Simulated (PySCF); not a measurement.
# C₂H₂BCl₃: core binding energies at several levels of theory, part 2 of 4

PySCF 2.14.0. Atoms count from 0. Earlier steps stand in the parts before.

### 5 Core holes by ΔSCF: PBE0, X2C

Job settings and geometry (Å):

```
{"job": {"kind": "xps", "xc": "PBE0"}, "charge": 0, "multiplicity": 1}
Cl     2.727741     0.260884    -0.742686
C      1.079288     0.494596    -0.346482
C      0.238236    -0.493085    -0.001430
B     -1.232524    -0.207378     0.344206
Cl    -1.889924     1.423317     0.338617
Cl    -2.304540    -1.529343     0.761880
H      0.765906     1.541802    -0.398444
H      0.615743    -1.519779     0.030507
```

Level: delta-SCF UKS PBE0, pcX-2 on the ionised atom, pcseg-1 elsewhere, spin-free X2C.

Output:

```text
ground state, core basis on atom 0 (Cl), 148 functions
  cycle   1  E = -1486.25929470  |g| = 3.68e-01
  cycle   2  E = -1486.23449242  |g| = 4.94e-01
  cycle   3  E = -1486.29566952  |g| = 7.36e-02
  cycle   4  E = -1486.29688043  |g| = 3.25e-02
  cycle   5  E = -1486.29714056  |g| = 9.76e-03
  cycle   6  E = -1486.29716949  |g| = 2.35e-03
  cycle   7  E = -1486.29717081  |g| = 6.74e-04
  cycle   8  E = -1486.29716951  |g| = 8.96e-05
  E(ground) = -1486.29703102 Eh
hole in Cl 1s of atom 0
  cycle   1  E = -1381.17441075  |g| = 5.51e+00
  cycle   2  E = -1380.14788984  |g| = 2.45e+00
  cycle   3  E = -1372.38858422  |g| = 2.93e+00
  cycle   4  E = -1382.24278889  |g| = 5.35e-01
  cycle   5  E = -1382.27073478  |g| = 5.16e-01
  cycle   6  E = -1382.42370537  |g| = 4.13e-02
  cycle   7  E = -1382.42420033  |g| = 3.21e-02
  cycle   8  E = -1382.42474192  |g| = 6.90e-03
  cycle   9  E = -1382.42476330  |g| = 2.29e-03
  cycle  10  E = -1382.42476742  |g| = 9.48e-04
  cycle  11  E = -1382.42476880  |g| = 1.87e-04
  E(ion) = -1382.42469606 Eh   <S^2> = 0.7513   hole on atom = 1.000   binding energy = 2826.510 eV
hole in Cl 2p of atom 0
  cycle   1  E = -1478.22485640  |g| = 1.65e+00
  cycle   2  E = -1476.92426926  |g| = 1.74e+00
  cycle   3  E = -1478.19645442  |g| = 8.20e-01
  cycle   4  E = -1478.65929514  |g| = 2.31e-01
  cycle   5  E = -1478.67958671  |g| = 1.39e-01
  cycle   6  E = -1478.68862872  |g| = 4.44e-02
  cycle   7  E = -1478.68967840  |g| = 1.11e-02
  cycle   8  E = -1478.68974373  |g| = 3.08e-03
  cycle   9  E = -1478.68974901  |g| = 9.89e-04
  cycle  10  E = -1478.68974899  |g| = 3.60e-04
  E(ion) = -1478.68964347 Eh   <S^2> = 0.7529   hole on atom = 1.001   binding energy = 207.008 eV
  2p3/2 = 206.310 eV   2p1/2 = 207.962 eV
ground state, core basis on atom 1 (C), 137 functions
  cycle   1  E = -1486.11303505  |g| = 6.02e-02
  cycle   2  E = -1486.11292406  |g| = 2.95e-02
  cycle   3  E = -1486.11294137  |g| = 2.84e-02
  cycle   4  E = -1486.11314389  |g| = 4.01e-03
  cycle   5  E = -1486.11314980  |g| = 5.00e-04
  cycle   6  E = -1486.11314948  |g| = 8.67e-05
  E(ground) = -1486.11314946 Eh
hole in C 1s of atom 1
  cycle   1  E = -1474.78808540  |g| = 1.52e+00
  cycle   2  E = -1471.92065704  |g| = 2.59e+00
  cycle   3  E = -1475.14659635  |g| = 5.34e-01
  cycle   4  E = -1475.31977212  |g| = 2.70e-01
  cycle   5  E = -1475.36733436  |g| = 9.15e-02
  cycle   6  E = -1475.37193932  |g| = 3.14e-02
  cycle   7  E = -1475.37249542  |g| = 1.60e-02
  cycle   8  E = -1475.37267918  |g| = 6.19e-03
  cycle   9  E = -1475.37274134  |g| = 3.52e-03
  cycle  10  E = -1475.37280162  |g| = 1.88e-03
  cycle  11  E = -1475.37281704  |g| = 8.32e-04
  cycle  12  E = -1475.37281893  |g| = 2.97e-04
  E(ion) = -1475.37272802 Eh   <S^2> = 0.8071   hole on atom = 1.000   binding energy = 292.262 eV
ground state, core basis on atom 2 (C), 137 functions
  cycle   1  E = -1486.11106476  |g| = 6.09e-02
  cycle   2  E = -1486.11079855  |g| = 3.85e-02
  cycle   3  E = -1486.11086112  |g| = 3.50e-02
  cycle   4  E = -1486.11118656  |g| = 1.64e-03
  cycle   5  E = -1486.11118586  |g| = 2.58e-04
  E(ground) = -1486.11108223 Eh
hole in C 1s of atom 2
  cycle   1  E = -1474.86285801  |g| = 1.52e+00
  cycle   2  E = -1474.05221077  |g| = 1.87e+00
  cycle   3  E = -1475.34251991  |g| = 4.09e-01
  cycle   4  E = -1475.40441488  |g| = 2.38e-01
  cycle   5  E = -1475.43696824  |g| = 6.16e-02
  cycle   6  E = -1475.43860378  |g| = 1.52e-02
  cycle   7  E = -1475.43874361  |g| = 5.47e-03
  cycle   8  E = -1475.43876992  |g| = 2.52e-03
  cycle   9  E = -1475.43878368  |g| = 1.24e-03
  cycle  10  E = -1475.43878773  |g| = 5.65e-04
  cycle  11  E = -1475.43878820  |g| = 1.67e-04
  E(ion) = -1475.43864419 Eh   <S^2> = 0.7746   hole on atom = 1.000   binding energy = 290.412 eV
ground state, core basis on atom 3 (B), 137 functions
  cycle   1  E = -1486.10740297  |g| = 5.24e-02
  cycle   2  E = -1486.10725623  |g| = 3.69e-02
  cycle   3  E = -1486.10754852  |g| = 1.80e-02
  cycle   4  E = -1486.10763074  |g| = 6.70e-03
  cycle   5  E = -1486.10764169  |g| = 4.49e-04
  E(ground) = -1486.10793273 Eh
hole in B 1s of atom 3
  cycle   1  E = -1478.40336749  |g| = 1.18e+00
  cycle   2  E = -1476.49910566  |g| = 2.12e+00
  cycle   3  E = -1478.71773442  |g| = 4.12e-01
  cycle   4  E = -1478.79679688  |g| = 2.48e-01
  cycle   5  E = -1478.83893331  |g| = 6.45e-02
  cycle   6  E = -1478.84117991  |g| = 2.37e-02
  cycle   7  E = -1478.84150237  |g| = 1.22e-02
  cycle   8  E = -1478.84161668  |g| = 3.38e-03
  cycle   9  E = -1478.84164674  |g| = 2.07e-03
  cycle  10  E = -1478.84166745  |g| = 1.63e-03
  cycle  11  E = -1478.84167517  |g| = 4.63e-04
  E(ion) = -1478.84192682 Eh   <S^2> = 0.8040   hole on atom = 1.000   binding energy = 197.718 eV
ground state, core basis on atom 4 (Cl), 148 functions
  cycle   1  E = -1486.29547091  |g| = 3.24e-01
  cycle   2  E = -1486.29560461  |g| = 3.07e-02
  cycle   3  E = -1486.29561619  |g| = 1.79e-02
  cycle   4  E = -1486.29565933  |g| = 5.43e-03
  cycle   5  E = -1486.29566661  |g| = 1.61e-03
  cycle   6  E = -1486.29566696  |g| = 2.14e-04
  E(ground) = -1486.29548613 Eh
hole in Cl 1s of atom 4
  cycle   1  E = -1381.19062422  |g| = 5.51e+00
  cycle   2  E = -1381.83321212  |g| = 1.99e+00
  cycle   3  E = -1382.29610702  |g| = 5.64e-01
  cycle   4  E = -1382.40734964  |g| = 2.31e-01
  cycle   5  E = -1382.43557305  |g| = 8.71e-02
  cycle   6  E = -1382.43932783  |g| = 2.08e-02
  cycle   7  E = -1382.43953948  |g| = 7.19e-03
  cycle   8  E = -1382.43956619  |g| = 1.99e-03
  cycle   9  E = -1382.43956743  |g| = 5.06e-04
  cycle  10  E = -1382.43956726  |g| = 1.18e-04
  E(ion) = -1382.43917101 Eh   <S^2> = 0.7512   hole on atom = 1.000   binding energy = 2826.074 eV
hole in Cl 2p of atom 4
  cycle   1  E = -1478.24122331  |g| = 1.66e+00
  cycle   2  E = -1478.36292610  |g| = 1.11e+00
  cycle   3  E = -1478.67435206  |g| = 2.16e-01
  cycle   4  E = -1478.69470343  |g| = 1.24e-01
  cycle   5  E = -1478.70319731  |g| = 3.49e-02
  cycle   6  E = -1478.70377260  |g| = 1.08e-02
  cycle   7  E = -1478.70383072  |g| = 2.24e-03
  cycle   8  E = -1478.70383169  |g| = 7.73e-04
  cycle   9  E = -1478.70383432  |g| = 3.83e-04
  E(ion) = -1478.70353934 Eh   <S^2> = 0.7522   hole on atom = 1.001   binding energy = 206.587 eV
  2p3/2 = 205.946 eV   2p1/2 = 207.592 eV
```

It took 58 s on 1 thread of Arm Neoverse V1, shared host; peak memory 0.61 GiB.

Binding energies by hole, beside the orbital energy of the ground state; the difference holds orbital relaxation and, for a density functional, its self-interaction error:

| hole | stands for | environment | ΔSCF (eV; 2p as the shell's mean) | −ε (eV) | ⟨S²⟩ |
| --- | --- | --- | --- | --- | --- |
| Cl1s on Cl0 | Cl0 | chlorine bonded to C | 2826.51 | 2778.0 | 0.751 |
| Cl2p on Cl0 | Cl0 | chlorine bonded to C | 206.86 | 198.4 | 0.753 |
| C1s on C1 | C1 | alkene CH | 292.26 | 281.2 | 0.807 |
| C1s on C2 | C2 | alkene CH | 290.41 | 279.1 | 0.775 |
| B1s on B3 | B3 | boron bonded to C, 2 Cl | 197.72 | 187.6 | 0.804 |
| Cl1s on Cl4 | Cl4, Cl5 | chlorine bonded to B | 2826.07 | 2777.6 | 0.751 |
| Cl2p on Cl4 | Cl4, Cl5 | chlorine bonded to B | 206.49 | 198.0 | 0.752 |

Each hole run stands for the others of its class of like atoms.

With the spin-orbit splitting: Cl0 2p3/2 206.31, 2p1/2 207.96 eV; Cl4 2p3/2 205.95, 2p1/2 207.59 eV. The table gives each 2p level as the mean over the whole 2p shell (two parts 2p3/2, one part 2p1/2), which differs a little from the single hole in the log.

### 6 Core holes by ΔSCF: PBE, X2C

Settings changed since step 5:

```diff
@@ -1,2 +1,2 @@
-{"job": {"kind": "xps", "xc": "PBE0"}, "charge": 0, "multiplicity": 1}
+{"job": {"kind": "xps", "xc": "PBE"}, "charge": 0, "multiplicity": 1}
 Cl     2.727741     0.260884    -0.742686
```

Level: delta-SCF UKS PBE, pcX-2 on the ionised atom, pcseg-1 elsewhere, spin-free X2C.

Output:

```text
ground state, core basis on atom 0 (Cl), 148 functions
  cycle   1  E = -1486.15023400  |g| = 3.86e-01
  cycle   2  E = -1486.06880237  |g| = 6.52e-01
  cycle   3  E = -1486.17721953  |g| = 2.09e-01
  cycle   4  E = -1486.19023897  |g| = 4.00e-02
  cycle   5  E = -1486.19059549  |g| = 1.88e-02
  cycle   6  E = -1486.19069140  |g| = 3.39e-03
  cycle   7  E = -1486.19069386  |g| = 1.97e-03
  cycle   8  E = -1486.19069325  |g| = 4.00e-04
  E(ground) = -1486.19044329 Eh
hole in Cl 1s of atom 0
  cycle   1  E = -1381.11331448  |g| = 5.56e+00
  cycle   2  E = -1379.24367533  |g| = 2.86e+00
  cycle   3  E = -1363.05197005  |g| = 3.55e+00
  cycle   4  E = -1382.01171613  |g| = 7.27e-01
  cycle   5  E = -1381.01446235  |g| = 1.45e+00
  cycle   6  E = -1382.32573735  |g| = 2.70e-01
  cycle   7  E = -1382.35096684  |g| = 1.91e-01
  cycle   8  E = -1382.37355360  |g| = 3.66e-02
  cycle   9  E = -1382.37416691  |g| = 1.99e-02
  cycle  10  E = -1382.37434285  |g| = 9.06e-03
  cycle  11  E = -1382.37438518  |g| = 1.94e-03
  cycle  12  E = -1382.37438557  |g| = 6.92e-04
  cycle  13  E = -1382.37438472  |g| = 8.80e-05
  E(ion) = -1382.37422611 Eh   <S^2> = 0.7510   hole on atom = 1.000   binding energy = 2824.983 eV
hole in Cl 2p of atom 0
  cycle   1  E = -1478.13087652  |g| = 1.67e+00
  cycle   2  E = -1475.87620554  |g| = 2.05e+00
  cycle   3  E = -1477.62476940  |g| = 1.10e+00
  cycle   4  E = -1478.54049813  |g| = 3.15e-01
  cycle   5  E = -1478.56663861  |g| = 2.49e-01
  cycle   6  E = -1478.59371411  |g| = 1.05e-01
  cycle   7  E = -1478.59992784  |g| = 2.71e-02
  cycle   8  E = -1478.60030425  |g| = 7.76e-03
  cycle   9  E = -1478.60033687  |g| = 2.35e-03
  cycle  10  E = -1478.60034049  |g| = 4.88e-04
  E(ion) = -1478.60013644 Eh   <S^2> = 0.7517   hole on atom = 1.001   binding energy = 206.543 eV
  2p3/2 = 205.807 eV   2p1/2 = 207.477 eV
ground state, core basis on atom 1 (C), 137 functions
  cycle   1  E = -1486.00433944  |g| = 7.41e-02
  cycle   2  E = -1486.00381067  |g| = 4.93e-02
  cycle   3  E = -1486.00332610  |g| = 6.49e-02
  cycle   4  E = -1486.00440957  |g| = 1.31e-02
  cycle   5  E = -1486.00446580  |g| = 1.19e-03
  cycle   6  E = -1486.00446296  |g| = 3.11e-04
  E(ground) = -1486.00435609 Eh
hole in C 1s of atom 1
  cycle   1  E = -1474.70018217  |g| = 1.53e+00
  cycle   2  E = -1468.14500870  |g| = 3.20e+00
  cycle   3  E = -1473.51563109  |g| = 1.31e+00
  cycle   4  E = -1474.90279721  |g| = 7.44e-01
  cycle   5  E = -1475.12094338  |g| = 5.23e-01
  cycle   6  E = -1475.25584238  |g| = 2.16e-01
  cycle   7  E = -1475.28103802  |g| = 7.64e-02
  cycle   8  E = -1475.28407943  |g| = 1.84e-02
  cycle   9  E = -1475.28423727  |g| = 9.08e-03
  cycle  10  E = -1475.28429866  |g| = 2.10e-03
  cycle  11  E = -1475.28430183  |g| = 1.53e-03
  cycle  12  E = -1475.28430449  |g| = 6.57e-04
  cycle  13  E = -1475.28430647  |g| = 2.36e-04
  E(ion) = -1475.28409322 Eh   <S^2> = 0.7799   hole on atom = 1.000   binding energy = 291.713 eV
ground state, core basis on atom 2 (C), 137 functions
  cycle   1  E = -1486.00280833  |g| = 7.56e-02
  cycle   2  E = -1486.00164573  |g| = 6.92e-02
  cycle   3  E = -1486.00145193  |g| = 7.26e-02
  cycle   4  E = -1486.00297196  |g| = 5.42e-03
  cycle   5  E = -1486.00298275  |g| = 9.09e-04
  cycle   6  E = -1486.00298302  |g| = 1.74e-04
  E(ground) = -1486.00273799 Eh
hole in C 1s of atom 2
  cycle   1  E = -1474.77030769  |g| = 1.53e+00
  cycle   2  E = -1472.86842512  |g| = 2.44e+00
  cycle   3  E = -1475.11435632  |g| = 6.06e-01
  cycle   4  E = -1475.15461174  |g| = 5.82e-01
  cycle   5  E = -1475.33980402  |g| = 1.26e-01
  cycle   6  E = -1475.34508022  |g| = 6.56e-02
  cycle   7  E = -1475.34735186  |g| = 1.44e-02
  cycle   8  E = -1475.34746283  |g| = 4.61e-03
  cycle   9  E = -1475.34747791  |g| = 1.34e-03
  cycle  10  E = -1475.34747879  |g| = 4.31e-04
  E(ion) = -1475.34719285 Eh   <S^2> = 0.7676   hole on atom = 1.000   binding energy = 289.952 eV
ground state, core basis on atom 3 (B), 137 functions
  cycle   1  E = -1485.99834756  |g| = 6.33e-02
  cycle   2  E = -1485.99761150  |g| = 5.99e-02
  cycle   3  E = -1485.99827621  |g| = 3.58e-02
  cycle   4  E = -1485.99854482  |g| = 1.99e-02
  cycle   5  E = -1485.99865659  |g| = 1.96e-03
  cycle   6  E = -1485.99866051  |g| = 4.83e-04
  E(ground) = -1485.99895331 Eh
hole in B 1s of atom 3
  cycle   1  E = -1478.31538115  |g| = 1.19e+00
  cycle   2  E = -1474.38958817  |g| = 2.78e+00
  cycle   3  E = -1478.51768743  |g| = 5.51e-01
  cycle   4  E = -1478.41470834  |g| = 6.48e-01
  cycle   5  E = -1478.74785073  |g| = 1.19e-01
  cycle   6  E = -1478.74470959  |g| = 1.45e-01
  cycle   7  E = -1478.75925567  |g| = 2.47e-02
  cycle   8  E = -1478.75947607  |g| = 1.48e-02
  cycle   9  E = -1478.75962463  |g| = 2.07e-03
  cycle  10  E = -1478.75962638  |g| = 1.38e-03
  cycle  11  E = -1478.75962937  |g| = 5.81e-04
  cycle  12  E = -1478.75962701  |g| = 2.15e-04
  E(ion) = -1478.75988030 Eh   <S^2> = 0.7875   hole on atom = 1.000   binding energy = 196.985 eV
ground state, core basis on atom 4 (Cl), 148 functions
  cycle   1  E = -1486.18886871  |g| = 4.14e-01
  cycle   2  E = -1486.18897912  |g| = 4.85e-02
  cycle   3  E = -1486.18881971  |g| = 4.13e-02
  cycle   4  E = -1486.18906108  |g| = 1.94e-02
  cycle   5  E = -1486.18916505  |g| = 6.71e-03
  cycle   6  E = -1486.18917657  |g| = 1.22e-03
  cycle   7  E = -1486.18917608  |g| = 2.39e-04
  E(ground) = -1486.18888680 Eh
hole in Cl 1s of atom 4
  cycle   1  E = -1381.13098594  |g| = 5.56e+00
  cycle   2  E = -1378.33270856  |g| = 3.04e+00
  cycle   3  E = -1363.27967299  |g| = 3.59e+00
  cycle   4  E = -1382.13213564  |g| = 6.53e-01
  cycle   5  E = -1381.30755828  |g| = 1.34e+00
  cycle   6  E = -1382.37390494  |g| = 1.59e-01
  cycle   7  E = -1382.37412457  |g| = 1.68e-01
  cycle   8  E = -1382.39039156  |g| = 2.90e-02
  cycle   9  E = -1382.39078079  |g| = 1.38e-02
  cycle  10  E = -1382.39086957  |g| = 4.59e-03
  cycle  11  E = -1382.39088331  |g| = 1.35e-03
  cycle  12  E = -1382.39088252  |g| = 4.44e-04
  E(ion) = -1382.39031551 Eh   <S^2> = 0.7509   hole on atom = 1.000   binding energy = 2824.503 eV
hole in Cl 2p of atom 4
  cycle   1  E = -1478.14923546  |g| = 1.67e+00
  cycle   2  E = -1475.01830002  |g| = 2.28e+00
  cycle   3  E = -1476.55215657  |g| = 1.67e+00
  cycle   4  E = -1478.41817819  |g| = 5.63e-01
  cycle   5  E = -1478.49049562  |g| = 4.60e-01
  cycle   6  E = -1478.61203005  |g| = 9.10e-02
  cycle   7  E = -1478.61432853  |g| = 5.99e-02
  cycle   8  E = -1478.61650073  |g| = 1.33e-02
  cycle   9  E = -1478.61658962  |g| = 4.15e-03
  cycle  10  E = -1478.61659778  |g| = 1.38e-03
  cycle  11  E = -1478.61660050  |g| = 4.75e-04
  E(ion) = -1478.61616687 Eh   <S^2> = 0.7513   hole on atom = 1.001   binding energy = 206.064 eV
  2p3/2 = 205.397 eV   2p1/2 = 207.058 eV
```

Run time: 24 s. Hardware: 1 thread of Arm Neoverse V1, shared host; peak memory 0.5 GiB.

Binding energies by hole, beside the orbital energy of the ground state; the difference holds orbital relaxation and, for a density functional, its self-interaction error:

| hole | stands for | environment | ΔSCF (eV; 2p as the shell's mean) | −ε (eV) | ⟨S²⟩ |
| --- | --- | --- | --- | --- | --- |
| Cl1s on Cl0 | Cl0 | chlorine bonded to C | 2824.98 | 2749.4 | 0.751 |
| Cl2p on Cl0 | Cl0 | chlorine bonded to C | 206.36 | 191.1 | 0.752 |
| C1s on C1 | C1 | alkene CH | 291.71 | 271.7 | 0.780 |
| C1s on C2 | C2 | alkene CH | 289.95 | 269.8 | 0.768 |
| B1s on B3 | B3 | boron bonded to C, 2 Cl | 196.99 | 179.7 | 0.787 |
| Cl1s on Cl4 | Cl4, Cl5 | chlorine bonded to B | 2824.50 | 2748.9 | 0.751 |
| Cl2p on Cl4 | Cl4, Cl5 | chlorine bonded to B | 205.95 | 190.6 | 0.751 |

Each hole run stands for the others of its class of like atoms.

With the spin-orbit splitting: Cl0 2p3/2 205.81, 2p1/2 207.48 eV; Cl4 2p3/2 205.40, 2p1/2 207.06 eV. The table gives each 2p level as the mean over the whole 2p shell (two parts 2p3/2, one part 2p1/2), which differs a little from the single hole in the log.

(Continued in part 3 of 4.)
